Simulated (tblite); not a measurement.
# HfN2H5OF (SMILES [NH2][Hf]([NH2])([OH])[F]) at IPEA1-xTB

Aim: the energy change on altering one bond length of HfN2H5OF at IPEA1-xTB, from 2 runs. The job is set up through a Python script.

The results are computed with tblite 0.8.0.

6 further runs of the same task are left out: 6 set aside as unsound or not needed.

### 1 Starting point

HfN2H5OF has 10 atoms, charge 0, and is taken as a singlet. As SMILES, `[NH2][Hf]([NH2])([OH])[F]`. Geometry: a GFN2-xTB relaxation, a rough one for these elements and not checked as a minimum. This is one conformer, not always the lowest.

Bond lengths: N1–Hf2 2.016 Å, Hf2–N3 2.015 Å, Hf2–O4 1.871 Å, Hf2–F5 1.918 Å, N1–H6 1.024 Å, N1–H7 1.020 Å, N3–H8 1.020 Å, N3–H9 1.022 Å, O4–H10 0.965 Å. Some angles: N1–Hf2–N3 116.0°, N1–Hf2–O4 109.1°, N1–Hf2–F5 112.8°, N3–Hf2–O4 111.5°, N3–Hf2–F5 112.4°, O4–Hf2–F5 92.6°, Hf2–N1–H6 114.7°, Hf2–N1–H7 123.0°, Hf2–N3–H8 124.4°, Hf2–N3–H9 116.5°.

### 2 Energy and gradient at IPEA1-xTB

File run.py:

```python
# IPEA1-xTB energy and gradient
import json
import numpy as np
from tblite.interface import Calculator

symbols = ["N", "Hf", "N", "O", "F", "H", "H", "H", "H", "H"]
numbers = np.array([7, 72, 7, 8, 9, 1, 1, 1, 1, 1])
positions = np.array([  # bohr
    [-2.506023, 1.521948, 2.118855],
    [0.330929, 0.477931, -0.199895],
    [2.593271, -2.305957, 1.077371],
    [-1.003312, -0.290810, -3.382818],
    [2.206520, 3.302618, -1.482717],
    [-3.733286, 2.812782, 1.364458],
    [-3.597434, 0.254943, 3.078477],
    [1.966997, -3.892741, 1.975142],
    [4.009451, -2.878733, -0.105768],
    [-0.267113, 0.998002, -4.443086],
])

calc = Calculator("IPEA1-xTB", numbers, positions, charge=0, uhf=0)
calc.set("accuracy", 0.1)
calc.add("spin-polarization", 1.0)
res = calc.singlepoint()

print(f"total energy: {res.get('energy') * 2625.4996:.8f} kJ/mol")
eps = np.atleast_2d(res.get("orbital-energies")) * 27.211386
occ = np.atleast_2d(res.get("orbital-occupations"))
filled = occ.sum(axis=0) if eps.shape[0] == 1 else occ[0]
homo = np.nonzero(filled > 0.5)[0].max()
print("  MO   occupation   energy/eV")
for i in range(max(0, homo - 4), min(eps.shape[1], homo + 5)):
    print(f"{i + 1:4d} {filled[i]:10.4f} {eps[0, i]:12.4f}")
mu = res.get("dipole") * 2.541746
print(f"dipole: {np.linalg.norm(mu):.4f} D, components " + " ".join(f"{c:.4f}" for c in mu))
q = res.get("charges")
g = res.get("gradient")
print("atom     charge      dE/dx        dE/dy        dE/dz   (Eh/bohr)")
for i, s in enumerate(symbols):
    print(f"{s:<2}{i + 1:<3} {q[i]:9.4f} {g[i, 0]:12.7f} {g[i, 1]:12.7f} {g[i, 2]:12.7f}")
print(f"gradient norm {np.linalg.norm(g):.6f} Eh/bohr")
out = {k: np.asarray(res.get(k)).tolist() for k in ("energy", "gradient", "charges", "dipole", "orbital-energies", "orbital-occupations")}
out.update(symbols=symbols, positions=(positions * 0.529177210903).tolist())
json.dump(out, open("results.json", "w"))
```

Run with:

```
$ python run.py
```

Standard output:

```text
------------------------------------------------------------
  cycle        total energy    energy error   density error
------------------------------------------------------------
      1     -19.93866984203  -2.0107675E+01   6.1584466E-01
      2     -20.03425784486  -9.5588003E-02   5.4096951E-01
      3     -21.05201699043  -1.0177591E+00   3.5331768E-01
      4     -21.70336215687  -6.5134517E-01   6.0223181E-02
      5     -21.67771011320   2.5652044E-02   6.8533883E-02
      6     -21.70952351077  -3.1813398E-02   3.9897177E-02
      7     -21.71953907652  -1.0015566E-02   1.0723975E-02
      8     -21.72010048791  -5.6141139E-04   2.1682201E-03
      9     -21.72013398724  -3.3499332E-05   1.0802419E-03
     10     -21.72014163244  -7.6452051E-06   3.5039698E-04
     11     -21.72014251647  -8.8402895E-07   4.8460550E-05
     12     -21.72014254405  -2.7580768E-08   1.1275910E-05
     13     -21.72014254443  -3.8238568E-10   8.8648477E-06
     14     -21.72014254504  -6.0512662E-10   3.8761749E-07
------------------------------------------------------------

 total:                                   0.033 sec
total energy: -57026.22556394 kJ/mol
  MO   occupation   energy/eV
  12     1.0000     -12.8350
  13     1.0000     -12.5825
  14     1.0000     -12.5467
  15     1.0000     -11.1352
  16     1.0000     -10.6615
  17     0.0000      -8.0946
  18     0.0000      -7.6453
  19     0.0000      -7.1492
  20     0.0000      -6.2390
dipole: 3.3982 D, components -1.7658 -2.7661 0.8823
atom     charge      dE/dx        dE/dy        dE/dz   (Eh/bohr)
N 1     -0.4452   -0.0113029    0.0052597    0.0118591
Hf2      0.9451   -0.0139702   -0.0216959    0.0071893
N 3     -0.4462    0.0108185   -0.0112986    0.0064536
O 4     -0.4475   -0.0011502    0.0014191   -0.0088636
F 5     -0.4336    0.0091710    0.0146886   -0.0089390
H 6      0.1541    0.0086262   -0.0075577   -0.0019480
H 7      0.1570    0.0088229    0.0033518   -0.0102110
H 8      0.1574   -0.0018339    0.0111930   -0.0077653
H 9      0.1548   -0.0101988    0.0064453    0.0020176
H 10     0.2042    0.0010174   -0.0018054    0.0102073
gradient norm 0.050372 Eh/bohr
```

It took 0.35 s on 1 thread of Intel Xeon at 2.50GHz (Skylake/Cascade Lake), shared host.

### 3 The distorted shape, same level

File xtb_job.py:

```python
"""IPEA1-xTB energy and gradient"""
import json
import numpy as np
from tblite.interface import Calculator
from tblite.interface import symbols_to_numbers

geometry = """
N     -1.226719     1.057258     0.978743
Hf     0.274531     0.504788    -0.248287
N      1.471711    -0.968382     0.427613
O     -0.431519     0.097988    -1.932617
F      1.267051     1.999548    -0.927127
H     -1.876159     1.740338     0.579533
H     -1.804269     0.386788     1.486553
H      1.040890    -2.059950     1.045200
H      2.221121    -1.271482    -0.198477
H     -0.041939     0.779998    -2.493687
"""
lines = [l.split() for l in geometry.strip().splitlines()]
symbols = [l[0] for l in lines]
numbers = np.array(symbols_to_numbers(symbols))
positions = np.array([l[1:4] for l in lines], float) / 0.5291772

calculator = Calculator("IPEA1-xTB", numbers, positions, charge=0, uhf=0)
calculator.set("accuracy", 0.1)
calculator.add("spin-polarization", 1.0)
result = calculator.singlepoint()

print(f"Energy: {result.get('energy') * 627.5095:.8f} kcal/mol")
eps = np.atleast_2d(result.get("orbital-energies")) * 27.211386
occ = np.atleast_2d(result.get("orbital-occupations"))
filled = occ.sum(axis=0) if eps.shape[0] == 1 else occ[0]
homo = np.nonzero(filled > 0.5)[0].max()
print("  MO   occupation   energy/eV")
for i in range(max(0, homo - 4), min(eps.shape[1], homo + 5)):
    print(f"{i + 1:4d} {filled[i]:10.4f} {eps[0, i]:12.4f}")
mu = result.get("dipole") * 2.541746
print(f"Dipole moment: {np.linalg.norm(mu):.4f} D, components " + " ".join(f"{c:.4f}" for c in mu))
q = result.get("charges")
g = result.get("gradient")
print("atom     charge      dE/dx        dE/dy        dE/dz   (Eh/bohr)")
for i, s in enumerate(symbols):
    print(f"{s:<2}{i + 1:<3} {q[i]:9.4f} {g[i, 0]:12.7f} {g[i, 1]:12.7f} {g[i, 2]:12.7f}")
print(f"gradient norm {np.linalg.norm(g):.6f} Eh/bohr")
out = {k: np.asarray(result.get(k)).tolist() for k in ("energy", "gradient", "charges", "dipole", "orbital-energies", "orbital-occupations")}
out.update(symbols=symbols, positions=(positions * 0.529177210903).tolist())
json.dump(out, open("results.json", "w"))
```

Run with:

```
$ python xtb_job.py
```

Standard output:

```text
------------------------------------------------------------
  cycle        total energy    energy error   density error
------------------------------------------------------------
      1     -19.85039114459  -1.9995749E+01   6.1733762E-01
      2     -19.81572221712   3.4668927E-02   5.7201047E-01
      3     -20.99593457443  -1.1802124E+00   3.5553944E-01
      4     -21.65321480388  -6.5728023E-01   7.1394010E-02
      5     -21.63280189880   2.0412905E-02   7.1898907E-02
      6     -21.66569154880  -3.2889650E-02   3.7677578E-02
      7     -21.67472658031  -9.0350315E-03   9.5252989E-03
      8     -21.67471072950   1.5850812E-05   7.3462505E-03
      9     -21.67498149838  -2.7076888E-04   3.3570332E-03
     10     -21.67506392416  -8.2425779E-05   7.2531197E-04
     11     -21.67506788800  -3.9638398E-06   1.1900395E-04
     12     -21.67506806842  -1.8042547E-07   3.6051691E-05
     13     -21.67506807346  -5.0354068E-09   2.2960845E-05
     14     -21.67506807737  -3.9074024E-09   7.2797968E-07
------------------------------------------------------------

 total:                                   0.018 sec
Energy: -13601.31113169 kcal/mol
  MO   occupation   energy/eV
  12     1.0000     -12.8930
  13     1.0000     -12.5994
  14     1.0000     -12.5624
  15     1.0000     -11.2080
  16     1.0000     -10.7255
  17     0.0000      -8.1264
  18     0.0000      -7.7030
  19     0.0000      -7.1389
  20     0.0000      -6.2590
Dipole moment: 3.0994 D, components -1.6733 -2.5190 0.6790
atom     charge      dE/dx        dE/dy        dE/dz   (Eh/bohr)
N 1     -0.4444   -0.0107786    0.0047474    0.0120000
Hf2      0.9464   -0.0137220   -0.0172337    0.0046985
N 3     -0.4255    0.0533353    0.0926970   -0.0564902
O 4     -0.4471   -0.0013656    0.0011834   -0.0088370
F 5     -0.4339    0.0089862    0.0153252   -0.0093155
H 6      0.1540    0.0085647   -0.0074784   -0.0019193
H 7      0.1559    0.0086031    0.0032469   -0.0101630
H 8      0.1325   -0.0464713   -0.1032848    0.0611777
H 9      0.1578   -0.0083847    0.0125762   -0.0013016
H 10     0.2043    0.0012330   -0.0017792    0.0101504
gradient norm 0.182020 Eh/bohr
```

Wall time 0.32 s (1 thread of Intel Xeon at 2.50GHz (Skylake/Cascade Lake), shared host).

### 4 Summary of results

At IPEA1-xTB:

| quantity | value |
| --- | --- |
| first shape: total energy | -21.72014 Eh |
| first shape: dipole moment | 3.40 D |
| first shape: HOMO energy | -10.66 eV |
| first shape: LUMO energy | -8.09 eV |
| first shape: HOMO–LUMO gap | 2.57 eV |
| first shape: largest force on an atom | 1.377 eV/Å |
| distorted shape: total energy | -21.67507 Eh |
| distorted shape: dipole moment | 3.10 D |
| distorted shape: HOMO energy | -10.73 eV |
| distorted shape: LUMO energy | -8.13 eV |
| distorted shape: HOMO–LUMO gap | 2.60 eV |
| distorted shape: largest force on an atom | 6.619 eV/Å |
| energy change with the N3–H8 bond stretched from 1.020 to 1.326 Å | 1.227 eV |

With the N3–H8 bond stretched from 1.020 to 1.326 Å the energy rises by 1.23 eV (28 kcal/mol). The first shape isn't relaxed at this level, so the change isn't measured from a minimum. The largest force (first shape) is 1.38 eV/Å: the shape isn't a stationary point for this species at this level. Mulliken charges (distorted shape) run from -0.45 on O4 to +0.95 on Hf2.
